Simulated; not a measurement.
# TiCo: magnetic states, part 2 of 2

Aim, for TiCo: find which magnetic order is lowest.

DFT PBEsol, scalar-relativistic, plane waves, PAW for the base; runs at other levels say so in their headings and inputs. The steps go on from the part before. Steps at another level of theory say so in their titles or inputs.

### 3 Magnetic start: antiferromagnetic, doubled cell, propagation vector (0, 0, 1/2)

File input.yaml:

```yaml
crystal:
  lattice:
    - [1.4820190362, 1.4820190362, 3.4901122708]
    - [1.4820190362, 3.4901122708, 1.4820190362]
    - [6.9802245416, 2.9640380724, 2.9640380724]
  atoms:
    - { symbol: Co, position: [1.0, 0.0, 1.0], spin: 2.0 }
    - { symbol: Ti, position: [0.5, 0.5, 0.25] }
    - { symbol: Co, position: [1.0, 0.0, 0.5], spin: -2.0 }
    - { symbol: Ti, position: [0.5, 0.5, 0.75] }
basis:
  ecutwfc: 420
kpoints:
  mp_grid: { grid: [18, 18, 9] }
hamiltonian:
  xc: pbesol
scf:
  occupations: { method: gaussian, width: 0.1 }
  lower_state_search: "off"
output:
  forces: true
  stress: true
  eigenvalues: true
  populations: true
magnetization:
  spin_polarized: true
```

Launch:

```
> dft run input.yaml --threads 1 --pin off --max-ram 2560MiB --backend cpu --events-out ev --progress --plain --runs-dir out
```

Output, shortened:

```text
Warning: RAYON_NUM_THREADS=1 ignored (pool sized by the plan → 1); use --threads N
[...]
Pseudopotentials: kind: paw
Pseudopotential: Co, paw, valence charge 17, recommended cutoff 420 eV (normal), Co.paw
Pseudopotential: Ti, paw, valence charge 12, recommended cutoff 420 eV (normal), Ti.paw
Functional definition: PBEsol
[...]
Crystal: 4 atoms, lattice volume = 52.052 Å³
Basis set: ecut = 420 eV, 1039 PW (Γ), FFT grids on a1−a2, a2, −a1−a2+a3, exchange–correlation on 40×60×72 points (8 copies of the dense FFT grid, shifted against one another)
Bands: 38, of which v1, the nominal top of the filled ones, is band 29 counted from 1 (28 counted from 0)
Symmetry: 4 space group operations
Space group: C2/m (ITA 12), of the structure as read, at distance tolerance 3.7e-5 Å
Magnetic group: BNS 12.63 (UNI 70), of the structure as read, at distance tolerance 3.7e-5 Å
k-points: 775 of 2916
[...]
Starting moments: Σ|m| = 4 μB on 2 of 4 sites
[...]
WARN: the starting moments were not kept: the SCF closed with an absolute magnetisation of 6.9e-6 μB, where they sum to 4 μB in size (2 sites). That is at most 0.1 of that sum. Measured as dr2_m measures the in/out step, that magnetisation stands 4.0e-11 eV from none, at or under the [...]
Per-site moments (μB) at R_I (Å): [(-2.6665727405601177e-6, 1.0237673569826284), (1.0791488366694422e-17, 1.0237673569826284), (2.6665727405601177e-6, 1.0237673569826284), (-1.0791510301884557e-17, 1.0237673569826284)]
Free energy (F): -15134.141420 eV
[...]
E sigma→0 (E₀):  -15134.131116 eV
Entropy (-TS):   -0.020607 eV (-5.152 meV/atom)
Fermi energy:    16.717251 eV
[...]
--- Forces (eV/Å), atoms counted from 1 ---
  atom   1  Co     0.00000000     0.00000000     0.00000000
  atom   2  Ti     0.00000000    -0.00000000    -0.00000000
  atom   3  Co     0.00000000     0.00000000     0.00000000
  atom   4  Ti    -0.00000000     0.00000000     0.00000000
[...]
--- Stress (GPa, compression-positive) ---
       -0.000636      -0.001084      -0.001084
       -0.001085      -0.000633      -0.001083
       -0.001085      -0.001083      -0.000633
  P = ⅓ Tr σ = -0.0006 GPa (-0.006 kbar)
--- Band table (eV; the first three rows and the last of 1550) ---
[...]
--- Löwdin populations: 4 sites ---
  site symbol       q [e]    m [muB]
     0     Co     16.8362    -0.0000
     1     Ti     11.8410     0.0000
     2     Co     16.8362     0.0000
     3     Ti     11.8410     0.0000
  spilling = 0.011133 (of n_electrons = 58.000000)
```

Wall time 3.5 min (1 thread of Arm Neoverse V1, shared host); peak memory 1.7 GiB.

This run gives -3783.5328 eV/atom at zero smearing, pressure 0.00 GPa and no gap on the mesh. The moments have vanished. The log warns that the starting moments were lost.

### 4 The magnetic starts in order of energy

All runs keep the base geometry. A propagation vector, in units of the reciprocal vectors, doubles the cell. Energies are extrapolated to zero smearing. Site moments are spin moments in atom-centred spheres that scale with the neighbour distance.

```tsv
start	ends	energy above the lowest (meV/atom)	site moments (μB)	gap on the mesh (eV)	pressure (GPa)	CPU time
no spin	non-magnetic (imposed)	0.00	none	metal	0.0	84 s
large parallel starting moments	non-magnetic	0.00	none over 0.05	metal	0.0	1.7 min
antiferromagnetic, doubled cell, propagation vector (0, 0, 1/2)	non-magnetic	0.00	none over 0.05	metal	0.0	3.5 min
```

### 5 Start: no spin polarisation, with r2SCAN

File input.yaml:

```yaml
crystal:
  lattice:
    - [1.4820190362, 1.4820190362, 3.4901122708]
    - [1.4820190362, 3.4901122708, 1.4820190362]
    - [3.4901122708, 1.4820190362, 1.4820190362]
  atoms:
    - { symbol: Co, position: [0.0, 0.0, 0.0] }
    - { symbol: Ti, position: [0.5, 0.5, 0.5] }
basis:
  ecutwfc: 500
kpoints:
  mp_grid: { grid: [18, 18, 18] }
hamiltonian:
  xc: r2scan
scf:
  occupations: { method: gaussian, width: 0.1 }
  lower_state_search: "off"
output:
  forces: true
  stress: true
  eigenvalues: true
```

Launch:

```
> dft run input.yaml --threads 1 --pin off --max-ram 2560MiB --backend cpu --events-out ev --progress --plain --runs-dir out
```

Output, shortened:

```text
Warning: RAYON_NUM_THREADS=1 ignored (pool sized by the plan → 1); use --threads N
[...]
[... 1 set-up line as earlier in the session ...]
Pseudopotential: Co, paw, valence charge 17, recommended cutoff 500 eV (meta_gga), Co.paw
Pseudopotential: Ti, paw, valence charge 12, recommended cutoff 500 eV (meta_gga), Ti.paw
Functional definition: r2SCAN
[...]
Crystal: 2 atoms, lattice volume = 26.026 Å³
Basis set: ecut = 500 eV, 661 PW (Γ), FFT grids on a1−a3, a2−a3, a3, exchange–correlation on 96×96×120 points (64 copies of the dense FFT grid, shifted against one another)
Bands: 19, of which v1, the nominal top of the filled ones, is band 15 counted from 1 (14 counted from 0)
[... 2 set-up lines as earlier in the session ...]
k-points: 580 of 5832
[...]
SCF iter  10: F=-7635.793156 eV  HF=-7635.793156 eV  |F-HF|=1.56e-10  |Δ(HF+E_count)|=   1.02e-8  Δρ=2.39e-6  dr2=5.08e-10  dr2_τ=9.67e-11  ethr=3.45e-10  ⟨swp⟩=4.6  Hψ=33843  notcnv=0
[...]
SCF converged after 10 iterations
Free energy (F): -7635.793156 eV
[...]
E sigma→0 (E₀):  -7635.788490 eV
Entropy (-TS):   -0.009331 eV (-4.665 meV/atom)
Fermi energy:    16.803885 eV
[...]
--- Forces (eV/Å), atoms counted from 1 ---
  atom   1  Co    -0.00000000    -0.00000000     0.00000000
  atom   2  Ti     0.00000000     0.00000000     0.00000000
[...]
--- Stress (GPa, compression-positive) ---
        3.457863      -0.081208      -0.081208
       -0.081208       3.457863      -0.081208
       -0.081208      -0.081208       3.457863
  P = ⅓ Tr σ = 3.4579 GPa (34.579 kbar)
--- Band table (eV; the first three rows and the last of 580) ---
  k-point 0: bands = ["-81.5163", "-43.5572", "-43.2415", "-43.2415", "-42.3344", "-17.6021", "-17.1617", "-17.1617", "8.8230", "12.8597", "14.6995", "14.6995", "15.1221", "15.1221", "17.5865", "18.6954", "18.6954", "19.9746", "20.3075"]
[...]
```

Wall time 40 s (1 thread of Arm Neoverse V1, shared host); peak memory 0.64 GiB.

Result: -3817.8942 eV/atom at zero smearing, pressure 3.46 GPa and no gap on the mesh.

### 6 Start: large parallel starting moments, with r2SCAN

Edit input.yaml of step 5 so:

```diff
@@ -6,3 +6,3 @@
   atoms:
-    - { symbol: Co, position: [0.0, 0.0, 0.0] }
+    - { symbol: Co, position: [0.0, 0.0, 0.0], spin: 3.5 }
     - { symbol: Ti, position: [0.5, 0.5, 0.5] }
@@ -21 +21,4 @@
   eigenvalues: true
+  populations: true
+magnetization:
+  spin_polarized: true
```

Launch:

```
> dft run input.yaml --threads 1 --pin off --max-ram 2560MiB --backend cpu --events-out ev --progress --plain --runs-dir out
```

Output, shortened:

```text
Warning: RAYON_NUM_THREADS=1 ignored (pool sized by the plan → 1); use --threads N
[...]
[... 4 set-up lines as earlier in the session ...]
[...]
Crystal: 2 atoms, lattice volume = 26.026 Å³
Basis set: ecut = 500 eV, 661 PW (Γ), FFT grids on a1−a3, a2−a3, a3, exchange–correlation on 96×96×120 points (64 copies of the dense FFT grid, shifted against one another)
Bands: 21, of which v1, the nominal top of the filled ones, is band 15 counted from 1 (14 counted from 0)
[... 2 set-up lines as earlier in the session ...]
Magnetic group: BNS 166.97 (UNI 1327), of the structure as read, at distance tolerance 3.0e-5 Å
k-points: 580 of 5832
[...]
Absolute magnetization: 1.4008 μB (∫|ρ↑−ρ↓|, with the PAW one-centre terms)
Spin contamination: 0.1355 ħ² per cell (⟨S²⟩ above its minimum at these occupations)
Per-site moments (μB) at R_I (Å): [(1.0238171809108825, 1.0237673569826284), (-0.20365671086582932, 1.0237673569826284)]
Free energy (F): -7635.839347 eV
[...]
E sigma→0 (E₀):  -7635.835550 eV
Entropy (-TS):   -0.007595 eV (-3.797 meV/atom)
Fermi energy:    16.938651 eV
[...]
--- Forces (eV/Å), atoms counted from 1 ---
  atom   1  Co    -0.00000000    -0.00000000    -0.00000000
  atom   2  Ti     0.00000000     0.00000000     0.00000000
[...]
--- Stress (GPa, compression-positive) ---
        7.031663       1.538585       1.538585
        1.538585       7.031663       1.538585
        1.538585       1.538585       7.031663
  P = ⅓ Tr σ = 7.0317 GPa (70.317 kbar)
--- Band table (eV; the first three rows and the last of 1160) ---
[... band rows left out ...]
[...]
--- Löwdin populations: 2 sites ---
  site symbol       q [e]    m [muB]
     0     Co     16.7958     1.0089
     1     Ti     11.8507    -0.2947
  spilling = 0.012192 (of n_electrons = 29.000000)
```

Run time: 3.3 min. Hardware: 1 thread of Arm Neoverse V1, shared host; peak memory 0.87 GiB.

Result: -3817.9178 eV/atom at zero smearing, pressure 7.03 GPa and no gap on the mesh. Site moments in spheres: Co +1.02, Ti -0.20 μB; cell moment 0.66 μB. The log warns that the state wasn't tested for a lower one.

### 7 Which state is lowest with r2SCAN

All runs keep the base geometry. Energies are extrapolated to zero smearing. The moments by site are integrated in spheres around the atoms, sized by the neighbour distance.

```tsv
start	ends	energy above the lowest (meV/atom)	site moments (μB)	gap on the mesh (eV)	pressure (GPa)	CPU time
large parallel starting moments	ferromagnetic	0.00	Co +1.02, Ti -0.20	metal	7.0	3.3 min
no spin	non-magnetic (imposed)	23.5	none	metal	3.5	40 s
```

### 8 Outcome

The summary covers parts 1 to 2.

| quantity | value |
| --- | --- |
| magnetic state | non-magnetic from all starts in the table |
| lowest state with r2SCAN | ferromagnetic; moments Co +1.02, Ti -0.20 μB; metal |

All starts in the table end without moments: as far as tried, the cell is non-magnetic at this level. The lowest state with r2SCAN is ferromagnetic, with site moments Co +1.02, Ti -0.20 μB; the best non-magnetic state lies 23.5 meV/atom higher. The states are those that the runs reached from these starts; a lower one can exist. Other magnetic orders or occupations could lie lower; they were not searched in full. Some metallic runs here have no spin polarisation while others do; where cell and settings agree, the difference is what magnetism gains.
